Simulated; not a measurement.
# In2SiC: a trial structure relaxed, part 2 of 2

Where does In2SiC go from the start given, layered alpha-NaFeO2 type (R-3m, No. 166)?

DFT PBE, scalar-relativistic, plane waves, PAW. Earlier steps stand in the parts before.

## Step 4: Full relaxation


input.yaml

```yaml
crystal:
  lattice:
    - [1.7481678561, 1.0093051823, 6.7428444738]
    - [-1.7481678561, 1.0093051823, 6.7428444738]
    - [0.0, -2.0186103647, 6.7428444738]
  atoms:
    - { symbol: In, position: [0.2698644551, 0.2698644551, 0.2698644551] }
    - { symbol: In, position: [0.7301355449, 0.7301355449, 0.7301355449] }
    - { symbol: Si, position: [0.5, 0.5, 0.5] }
    - { symbol: C, position: [0.0, 0.0, 0.0] }
basis:
  ecutwfc: 420
kpoints:
  mp_grid: { grid: [18, 18, 18] }
hamiltonian:
  xc: pbe
scf:
  occupations: { method: gaussian, width: 0.1 }
output:
  forces: true
  stress: true
  eigenvalues: true
relax:
  adjacent_minimum: "off"
  f_tol: 0.01
  max_steps: 80
  cell: { stress_tol: 0.05 }
```

Run with:

```sh
dft run input.yaml --threads 1 --pin off --max-ram 2560MiB --backend cpu --events-out ev --progress --plain --runs-dir out
```

Standard output:

```text
Warning: RAYON_NUM_THREADS=1 ignored (pool sized by the plan → 1); use --threads N
basis.fft_grid_basis auto: the FFT boxes are laid along the combinations [[1, 0, -1], [0, 1, -1], [0, 0, 1]] of the cell's own vectors, 3.496, 3.496 and 7.039 Å long. The dense box has 24×24×48 points. Along the cell's own vectors, as sized, it would have 48×48×48, 4.00 times as many. Of the 12 symmetry operations that the crystal satisfies within crystal.symmetry.tolerance (time reversal apart; of a slab, those that keep its plane) the dense box along the cell's own vectors carries 12, and the one as laid loses 8 of those. basis.fft_grid_basis: typed keeps the cell's own vectors: state it where this run's energies or levels are differenced outside the engine with another run's, or held beside a run that keeps those vectors.
Engine: dft, aarch64-unknown-linux-gnu
Pseudopotentials: kind: paw
Pseudopotential: In, paw, valence charge 13, recommended cutoff 420 eV (normal), In.paw
Pseudopotential: Si, paw, valence charge 4, recommended cutoff 420 eV (normal), Si.paw
Pseudopotential: C, paw, valence charge 4, recommended cutoff 420 eV (normal), C.paw
Functional definition: PBE
  parameter kappa = 0.804
  parameter beta = 0.06672455060314922
  exchange = pbe_x(kappa = kappa, mu = beta*pi^2/3)
  correlation = pbe_c(beta = beta)
Crystal: 4 atoms, lattice volume = 71.384 Å³
Basis set: ecut = 420 eV, 1403 PW (Γ), FFT grids on a1−a3, a2−a3, a3, exchange–correlation on 48×48×96 points (8 copies of the dense FFT grid, shifted against one another)
Bands: 21, of which v1, the nominal top of the filled ones, is band 17 counted from 1 (16 counted from 0)
Symmetry: 12 space group operations
Space group: R-3m (ITA 166), of the structure as read, at distance tolerance 4.1e-5 Å
k-points: 580 of 5832
Non-local potential: In, projectors of the file, l = 0: 2, l = 1: 2, l = 2: 2, l = 3: 2
Non-local potential: Si, projectors of the file, l = 0: 2, l = 1: 2, l = 2: 2
Non-local potential: C, projectors of the file, l = 0: 2, l = 1: 2, l = 2: 1
PAW form: soft (Blöchl's): semilocal exchange-correlation on the pseudo side does not see the compensation charge
PAW one-centre angular grid: In, 590 points (default); XC on 64 Gauss nodes
PAW one-centre angular grid: Si, 110 points (default); XC on 64 Gauss nodes
PAW one-centre angular grid: C, 110 points (default); XC on 64 Gauss nodes
Initial density: superposition of atomic densities (neutral atoms: chi_scale 0, normalization atom), corrected by the library's trained network
Initial wavefunctions: pseudopotential atomic-orbital guess
Functional: x = pbe(κ = 0.804, μ = 0.2195149727645171), c = pbe(β = 0.06672455060314922)
SCF iter   1: F=—  HF=-12078.771705 eV  |F-HF|=—  |Δ(HF+E_count)|=         —  Δρ=2.97e-3  dr2=9.80e-3  ethr=1.77e-3  ⟨swp⟩=5.9  Hψ=59667  notcnv=0
preconditioner: auto → Kerker (q_TF=auto, 2.411 Å⁻¹)  [metal: Δε(μ)=0.004 eV  Ē_g=13.124 eV  σ=0.100 eV  W_gap=0.03  n_scr=16 (ndim 8)  ℏωp=25.6 eV  f_vac=0.000  D(μ)=1.71/eV (n_scr^D=4)]
SCF iter   2: F=—  HF=-12078.768047 eV  |F-HF|=—  |Δ(HF+E_count)|=   3.66e-3  Δρ=1.69e-3  dr2=3.48e-3  ethr=2.88e-5  ⟨swp⟩=2.2  Hψ=23127  notcnv=0
SCF iter   3: F=—  HF=-12078.767452 eV  |F-HF|=—  |Δ(HF+E_count)|=   5.95e-4  Δρ=6.04e-4  dr2=6.49e-4  ethr=1.02e-5  ⟨swp⟩=2.0  Hψ=14729  notcnv=0
SCF iter   4: F=—  HF=-12078.767344 eV  |F-HF|=—  |Δ(HF+E_count)|=   1.08e-4  Δρ=2.44e-4  dr2=1.08e-4  ethr=1.91e-6  ⟨swp⟩=2.3  Hψ=14900  notcnv=0
SCF iter   5: F=—  HF=-12078.767331 eV  |F-HF|=—  |Δ(HF+E_count)|=   1.26e-5  Δρ=6.69e-5  dr2=3.13e-6  ethr=3.17e-7  ⟨swp⟩=2.7  Hψ=22025  notcnv=0
SCF iter   6: F=—  HF=-12078.767323 eV  |F-HF|=—  |Δ(HF+E_count)|=   8.26e-6  Δρ=1.12e-5  dr2=1.81e-7  ethr=9.20e-9  ⟨swp⟩=2.0  Hψ=21037  notcnv=0
SCF iter   7: F=-12078.767323 eV  HF=-12078.767323 eV  |F-HF|=5.19e-9  |Δ(HF+E_count)|=   1.46e-8  Δρ=3.96e-6  dr2=9.25e-9  ethr=2.94e-10  ⟨swp⟩=5.7  Hψ=51512  notcnv=0
SCF 1 converged in 7 iterations: F = -12078.767323 eV  dr2 = 9.25e-9
relax step   1: F+E_penalty+E_count = -12078.76732288 eV  Δ(F+E_penalty+E_count) = +0.000e0 eV  max|allowed force component| = 1.522e-2 eV/Å  Δτ_max = 0.0000 Å  P = +0.460 GPa  Ω = 71.384 Å³  (7 SCF iters, dr2 threshold 1.00e-7 eV, accepted)
Crystal: 4 atoms, lattice volume = 71.871 Å³
Basis set: ecut = 420 eV, 1409 PW (Γ), FFT grids on a1−a3, a2−a3, a3, exchange–correlation on 48×48×96 points (8 copies of the dense FFT grid, shifted against one another)
Initial density: handed on by an earlier stage of this run
Initial wavefunctions: those handed on with the density
iter 1 solved again at ethr=7.91e-6 eV; its pass at ethr=3.10e-3 eV (dr2=2.69e-3 eV) is discarded
SCF iter   1: F=—  HF=-12078.768610 eV  |F-HF|=—  |Δ(HF+E_count)|=         —  Δρ=1.29e-3  dr2=2.64e-3  ethr=7.91e-6  ⟨swp⟩=1.8  Hψ=72319  notcnv=0
preconditioner: auto → Kerker (q_TF=auto, 2.408 Å⁻¹)  [metal: Δε(μ)=0.008 eV  Ē_g=13.051 eV  σ=0.100 eV  W_gap=0.05  n_scr=16 (ndim 8)  ℏωp=25.5 eV  f_vac=0.000  D(μ)=1.64/eV (n_scr^D=4)]
SCF iter   2: F=—  HF=-12078.768355 eV  |F-HF|=—  |Δ(HF+E_count)|=   2.55e-4  Δρ=6.11e-4  dr2=5.85e-4  ethr=7.77e-6  ⟨swp⟩=1.0  Hψ=12180  notcnv=0
SCF iter   3: F=—  HF=-12078.768284 eV  |F-HF|=—  |Δ(HF+E_count)|=   7.12e-5  Δρ=8.60e-5  dr2=5.38e-6  ethr=1.72e-6  ⟨swp⟩=2.0  Hψ=13481  notcnv=0
SCF iter   4: F=—  HF=-12078.768281 eV  |F-HF|=—  |Δ(HF+E_count)|=   3.59e-6  Δρ=1.65e-5  dr2=4.10e-7  ethr=1.58e-8  ⟨swp⟩=2.0  Hψ=15904  notcnv=0
iter 5 did not close the SCF: its close was put off for the readings that it lacked (scf_convergence_deferred on its scf_iter line)
SCF iter   5: F=-12078.768281 eV  HF=-12078.768281 eV  |F-HF|=2.06e-9  |Δ(HF+E_count)|=   1.18e-8  Δρ=4.59e-6  dr2=1.51e-8  ethr=1.21e-9  ⟨swp⟩=2.6  Hψ=22278  notcnv=0
SCF iter   6: F=-12078.768281 eV  HF=-12078.768281 eV  |F-HF|=1.87e-10  |Δ(HF+E_count)|=   1.04e-9  Δρ=9.49e-7  dr2=7.19e-10  ethr=4.43e-11  ⟨swp⟩=1.0  Hψ=37811  notcnv=0
the search or the solves at the SCF's close seem to have found levels that the self-consistency loop had missed (the run counts 1). By its estimate they hold under 1e-12 electrons; where the run keeps them, the occupations were computed again with them
SCF 2 converged in 6 iterations: F = -12078.768281 eV  dr2 = 7.19e-10
relax step   2: F+E_penalty+E_count = -12078.76828061 eV  Δ(F+E_penalty+E_count) = -9.577e-4 eV  max|allowed force component| = 6.690e-2 eV/Å  Δτ_max = 0.0019 Å  P = -0.177 GPa  Ω = 71.871 Å³  energy of the carried Pulay correction = -3.525e-4 eV  (6 SCF iters, dr2 threshold 4.00e-7 eV, accepted)
Crystal: 4 atoms, lattice volume = 71.930 Å³
Basis set: ecut = 420 eV, 1415 PW (Γ), FFT grids on a1−a3, a2−a3, a3, exchange–correlation on 48×48×96 points (8 copies of the dense FFT grid, shifted against one another)
iter 1 solved again at ethr=5.20e-6 eV; its pass at ethr=3.10e-3 eV (dr2=1.77e-3 eV) is discarded
SCF iter   1: F=—  HF=-12078.768839 eV  |F-HF|=—  |Δ(HF+E_count)|=         —  Δρ=9.53e-4  dr2=1.75e-3  ethr=5.20e-6  ⟨swp⟩=2.1  Hψ=68302  notcnv=0
preconditioner: auto → Kerker (q_TF=auto, 2.408 Å⁻¹)  [metal: Δε(μ)=0.008 eV  Ē_g=13.052 eV  σ=0.100 eV  W_gap=0.04  n_scr=16 (ndim 8)  ℏωp=25.5 eV  f_vac=0.000  D(μ)=1.68/eV (n_scr^D=4)]
SCF iter   2: F=—  HF=-12078.768692 eV  |F-HF|=—  |Δ(HF+E_count)|=   1.47e-4  Δρ=4.27e-4  dr2=4.21e-4  ethr=5.15e-6  ⟨swp⟩=1.0  Hψ=12180  notcnv=0
SCF iter   3: F=—  HF=-12078.768642 eV  |F-HF|=—  |Δ(HF+E_count)|=   5.01e-5  Δρ=6.52e-5  dr2=1.19e-5  ethr=1.24e-6  ⟨swp⟩=1.0  Hψ=12203  notcnv=0
SCF iter   4: F=—  HF=-12078.768632 eV  |F-HF|=—  |Δ(HF+E_count)|=   9.70e-6  Δρ=1.90e-5  dr2=6.39e-7  ethr=3.50e-8  ⟨swp⟩=1.3  Hψ=12439  notcnv=0
iter 5 did not close the SCF: its close was put off for the readings that it lacked (scf_convergence_deferred on its scf_iter line)
SCF iter   5: F=-12078.768632 eV  HF=-12078.768632 eV  |F-HF|=5.61e-8  |Δ(HF+E_count)|=   1.75e-7  Δρ=8.95e-6  dr2=8.89e-8  ethr=1.88e-9  ⟨swp⟩=3.0  Hψ=22274  notcnv=0
SCF iter   6: F=-12078.768632 eV  HF=-12078.768632 eV  |F-HF|=1.81e-9  |Δ(HF+E_count)|=   1.34e-8  Δρ=1.94e-6  dr2=3.48e-9  ethr=2.61e-10  ⟨swp⟩=2.1  Hψ=40258  notcnv=0
SCF 3 converged in 6 iterations: F = -12078.768632 eV  dr2 = 3.48e-9
relax step   3: F+E_penalty+E_count = -12078.76863162 eV  Δ(F+E_penalty+E_count) = -3.510e-4 eV  max|allowed force component| = 3.772e-3 eV/Å  Δτ_max = 0.0066 Å  P = -0.130 GPa  Ω = 71.930 Å³  energy of the carried Pulay correction = -3.950e-4 eV  (6 SCF iters, dr2 threshold 2.80e-7 eV, accepted)
Crystal: 4 atoms, lattice volume = 71.811 Å³
iter 1 solved again at ethr=6.75e-8 eV; its pass at ethr=3.10e-3 eV (dr2=2.29e-5 eV) is discarded
SCF iter   1: F=—  HF=-12078.768801 eV  |F-HF|=—  |Δ(HF+E_count)|=         —  Δρ=1.61e-4  dr2=2.49e-5  ethr=6.75e-8  ⟨swp⟩=2.0  Hψ=68366  notcnv=0
preconditioner: auto → Kerker (q_TF=auto, 2.409 Å⁻¹)  [metal: Δε(μ)=0.001 eV  Ē_g=13.053 eV  σ=0.100 eV  W_gap=0.01  n_scr=16 (ndim 8)  ℏωp=25.6 eV  f_vac=0.000  D(μ)=1.67/eV (n_scr^D=4)]
SCF iter   2: F=—  HF=-12078.768792 eV  |F-HF|=—  |Δ(HF+E_count)|=   8.68e-6  Δρ=8.24e-5  dr2=7.30e-6  ethr=6.75e-8  ⟨swp⟩=1.9  Hψ=13715  notcnv=0
SCF iter   3: F=—  HF=-12078.768790 eV  |F-HF|=—  |Δ(HF+E_count)|=   1.96e-6  Δρ=1.59e-5  dr2=6.26e-7  ethr=2.15e-8  ⟨swp⟩=2.0  Hψ=15335  notcnv=0
iter 4 did not close the SCF: its close was put off for the readings that it lacked (scf_convergence_deferred on its scf_iter line)
SCF iter   4: F=-12078.768790 eV  HF=-12078.768790 eV  |F-HF|=2.57e-8  |Δ(HF+E_count)|=   1.18e-7  Δρ=5.55e-6  dr2=2.97e-8  ethr=1.84e-9  ⟨swp⟩=2.1  Hψ=16002  notcnv=0
iter 5 did not close the SCF: its close was put off for the readings that it lacked (scf_convergence_deferred on its scf_iter line)
SCF iter   5: F=-12078.768790 eV  HF=-12078.768790 eV  |F-HF|=9.64e-10  |Δ(HF+E_count)|=   9.48e-9  Δρ=1.29e-6  dr2=2.10e-9  ethr=8.73e-11  ⟨swp⟩=2.1  Hψ=20852  notcnv=0
SCF iter   6: F=-12078.768790 eV  HF=-12078.768790 eV  |F-HF|=1.07e-10  |Δ(HF+E_count)|=  1.58e-10  Δρ=4.34e-7  dr2=2.16e-10  ethr=6.19e-12  ⟨swp⟩=1.5  Hψ=31484  notcnv=0
SCF 4 converged in 6 iterations: F = -12078.768790 eV  dr2 = 2.16e-10
relax step   4: F+E_penalty+E_count = -12078.76879012 eV  Δ(F+E_penalty+E_count) = -1.585e-4 eV  max|allowed force component| = 1.162e-3 eV/Å  Δτ_max = 0.0008 Å  P = -0.004 GPa  Ω = 71.811 Å³  energy of the carried Pulay correction = -3.090e-4 eV  (6 SCF iters, dr2 threshold 7.07e-8 eV, accepted)
Initial wavefunctions: pseudopotential atomic-orbital guess (no wavefunctions were taken with the density)
iter 1 solved again at ethr=4.86e-7 eV; its pass at ethr=3.10e-3 eV (dr2=1.65e-4 eV) is discarded
SCF iter   1: F=—  HF=-12078.769144 eV  |F-HF|=—  |Δ(HF+E_count)|=         —  Δρ=2.50e-5  dr2=7.96e-8  ethr=4.86e-7  ⟨swp⟩=2.5  Hψ=86853  notcnv=0
eigensolver tolerance schedule: the retry pair's looser diagonalisation over-reported the residual by 2074.96 of it (diagonalisation noise at 0.48 of the residual, at the tolerance the schedule requests for it); recorded, not acted on — ethr = c·dr2/N_el stays at c = 1.0e-1
preconditioner: auto → Kerker (q_TF=auto, 2.409 Å⁻¹)  [metal: Δε(μ)=0.005 eV  Ē_g=13.055 eV  σ=0.100 eV  W_gap=0.03  n_scr=16 (ndim 8)  ℏωp=25.6 eV  f_vac=0.000  D(μ)=1.67/eV (n_scr^D=4)]
SCF iter   2: F=—  HF=-12078.769141 eV  |F-HF|=—  |Δ(HF+E_count)|=   3.48e-6  Δρ=1.26e-5  dr2=1.74e-8  ethr=2.34e-10  ⟨swp⟩=3.2  Hψ=29066  notcnv=0
SCF iter   3: F=—  HF=-12078.769141 eV  |F-HF|=—  |Δ(HF+E_count)|=   8.70e-8  Δρ=3.65e-6  dr2=1.39e-9  ethr=5.13e-11  ⟨swp⟩=2.0  Hψ=16164  notcnv=0
SCF iter   4: F=—  HF=-12078.769141 eV  |F-HF|=—  |Δ(HF+E_count)|=   7.29e-9  Δρ=3.54e-7  dr2=8.15e-11  ethr=4.10e-12  ⟨swp⟩=2.1  Hψ=17672  notcnv=0
iter 5 did not close the SCF: its close was put off for the readings that it lacked (scf_convergence_deferred on its scf_iter line)
SCF iter   5: F=-12078.769141 eV  HF=-12078.769141 eV  |F-HF|=0.00e0  |Δ(HF+E_count)|=  1.46e-11  Δρ=4.74e-8  dr2=2.37e-12  ethr=1.00e-12  ⟨swp⟩=1.0  Hψ=12180  notcnv=0
SCF iter   6: F=-12078.769141 eV  HF=-12078.769141 eV  |F-HF|=1.82e-12  |Δ(HF+E_count)|=  3.64e-12  Δρ=1.56e-8  dr2=4.29e-13  ethr=1.00e-12  ⟨swp⟩=2.8  Hψ=37342  notcnv=0
SCF 5 converged in 6 iterations: F = -12078.769141 eV  dr2 = 4.29e-13
relax step   5: F+E_penalty+E_count = -12078.76914073 eV  Δ(F+E_penalty+E_count) = -3.506e-4 eV  max|allowed force component| = 1.318e-3 eV/Å  Δτ_max = 0.0000 Å  P = +0.000 GPa  Ω = 71.811 Å³  stress off target by 2.84e-2 GPa  SCF on the basis re-selected at this cell (its energy is not comparable with the rows above)  (6 SCF iters)
basis re-selected at this cell: Δ(F+E_penalty+E_count) = -3.506e-4 eV, ΔP = +0.004 GPa vs the last step (what re-selecting the basis moved, of the pressure what is left beyond the Pulay correction that the steps carried, after the strain that the cell walked since its last selection, with what the two solves' SCF thresholds leave and, on support functions, any second-order correction that the steps lacked; it is no measure of the basis error at this ecutwfc). This SCF's stress stands 2.84e-2 GPa from its target on what of the cell is left free (relax.cell.stress_tol is 5.00e-2 GPa) and its largest allowed force component is 1.32e-3 eV/Å (relax.f_tol is 1.00e-2 eV/Å): within both
SCF converged after 6 iterations
Free energy (F): -12078.769141 eV
Harris-Foulkes:  -12078.769141 eV  (|F-HF|=1.82e-12)
Internal energy: -12078.760815 eV  (E = F + TS)
E sigma→0 (E₀):  -12078.764978 eV
Entropy (-TS):   -0.008326 eV (-2.081 meV/atom)
Fermi energy:    10.237420 eV
--- Per-component energies (eV) ---
  E_band       = -0.593876
  E_kinetic    = 608.212026
  E_local      = -2595.831134  (includes V_loc(G=0)·N_el)
  E_nonlocal   = 788.638465
  E_hartree    = 1058.794194
  E_xc         = -531.791351
  E_vxc        = -302.373624  (∫ρ·V_xc dr)
  E_paw        = -8922.114879  (= ΣΔE_a)
  E_vpaw       = -616.828079  (= ΣTr[D̂ρ^β])
  E_aug_tail   = 0.000063  (compensation charges beyond the density's cutoff)
  E_ewald      = -2484.668199
  E_smearing   = -0.008326  (= −TS)
  E_closure    = -0.000000  (closes the sum)
  Σ components = -12078.769141   (vs F -12078.769141, Δ=0.00e0)
--- Forces (eV/Å), atoms counted from 1 ---
  atom   1  In     0.00000000    -0.00000000     0.00131795
  atom   2  In     0.00000000     0.00000000    -0.00131795
  atom   3  Si    -0.00000000     0.00000000     0.00000000
  atom   4  C     -0.00000000    -0.00000000     0.00000000
  max |Σ_I F_I| component: 9.25e-18 eV/Å
--- Stress (GPa, compression-positive) ---
       -0.013858      -0.000000      -0.000000
       -0.000000      -0.013858      -0.000000
       -0.000000      -0.000000       0.028395
  P = ⅓ Tr σ = 0.0002 GPa (0.002 kbar)
--- Band table (eV; the first three rows and the last of 580) ---
  k-point 0: bands = ["-4.0858", "-4.0858", "-4.0714", "-3.9987", "-3.9987", "-3.9953", "-3.9170", "-3.9170", "-3.7824", "-3.7824", "-2.1829", "0.9831", "2.9520", "9.6689", "10.5130", "10.5130", "10.7517", "13.6893", "13.6893", "15.1309", "16.3995"]
  k-point 1: bands = ["-4.0997", "-4.0801", "-4.0684", "-3.9987", "-3.9946", "-3.9892", "-3.9214", "-3.9166", "-3.7928", "-3.7815", "-2.1262", "1.0332", "3.0073", "9.6707", "9.9899", "10.4589", "11.1769", "13.2177", "13.5554", "15.3246", "16.0764"]
  k-point 2: bands = ["-4.1377", "-4.0651", "-4.0631", "-3.9976", "-3.9841", "-3.9756", "-3.9327", "-3.9127", "-3.8172", "-3.7790", "-1.9599", "1.1802", "3.1740", "9.2367", "9.7166", "10.3073", "11.5216", "12.3565", "13.2372", "15.1925", "16.0019"]
  k-point 579: bands = ["-4.0848", "-4.0831", "-4.0831", "-3.9958", "-3.9958", "-3.9764", "-3.9185", "-3.9185", "-3.7869", "-3.7869", "-1.9990", "0.0465", "5.4504", "6.1921", "10.5128", "10.5128", "13.2188", "13.5901", "13.5901", "14.2979", "17.3584"]
--- Relaxed structure (4 steps of the walk, 4 accepted, 1 SCFs on fresh bases) ---
  F+E_penalty+E_count = -12078.76914073 eV   max|allowed force component| = 1.318e-3 eV/Å   (the final SCF, on the basis selected at the relaxed cell)
  cell:  # Å, volume = 71.8106 Å³
    - [1.7454608394044753, 1.0077422854733062, 6.804212967540538]
    - [-1.7454608394044753, 1.0077422854733062, 6.804212967540538]
    - [-3.0156799677611947e-35, -2.0154845709970663, 6.804212967533065]
  atoms:
    - { symbol: In, position: [0.2700553018648932, 0.2700553018648932, 0.2700553018648931] }
    - { symbol: In, position: [0.7299446981351067, 0.7299446981351067, 0.7299446981351064] }
    - { symbol: Si, position: [0.49999999999999994, 0.49999999999999994, 0.49999999999999983] }
    - { symbol: C, position: [1.7419241361689513e-20, 1.7419241361689513e-20, 1.7419241361306906e-20] }
```

Wall time 3.8 min (1 thread of Arm Neoverse V2, shared host); peak memory 0.9 GiB.

Relaxation path:

```csv
step,energy from step 1 (eV/cell),largest force component (eV/Å),pressure (GPa),volume (Å³)
1,0.0000,0.0152,0.46,71.38
2,-0.0010,0.0669,-0.18,71.87
3,-0.0013,0.0038,-0.13,71.93
4,-0.0015,0.0012,0.00,71.81
5,-0.0018,0.0013,0.00,71.81
```

Step 1 is the start. Step 5 repeats the geometry before it on a plane-wave basis chosen anew for that cell, so its energy need not be comparable with the rows above.

Lengths and angles in the start's conventional setting:

|  | before | after | change |
| --- | --- | --- | --- |
| a (Å) | 3.496 | 3.491 | -0.2 % |
| b (Å) | 3.496 | 3.491 | -0.2 % |
| c (Å) | 20.229 | 20.413 | +0.9 % |
| volume (Å³/atom) | 17.85 | 17.95 | +0.6 % |
| shortest distance (Å) | 2.392 | 2.394 | +0.1 % |
| space group (0.01 Å) | R-3m | R-3m | same |

Forces and stress were held to the start's 12 operations: a distortion of lower symmetry was not tested.

## Step 5: Results

What follows sums up all 2 parts. Changes of volume or cell count from the first structure of part 1.

Formation energies count from the elements, computed with the same settings in runs not shown here.

```
                          quantity                                                                        value
               cell (conventional)  a = 3.491 Å, b = 3.491 Å, c = 20.413 Å, α = 90.00°, β = 90.00°, γ = 120.00°
                       space group                                                               R-3m (No. 166)
                            volume                                                                17.95 Å³/atom
                   gap on the mesh                                                                 none (metal)
formation energy from the elements                                                               +0.920 eV/atom
```

In words: The space group stayed R-3m, and from the first guess the volume went from 17.38 to 17.95 Å³/atom. The formation energy of +0.92 eV/atom is positive, so the elements lie lower than this structure; another structure of the compound can lie lower.

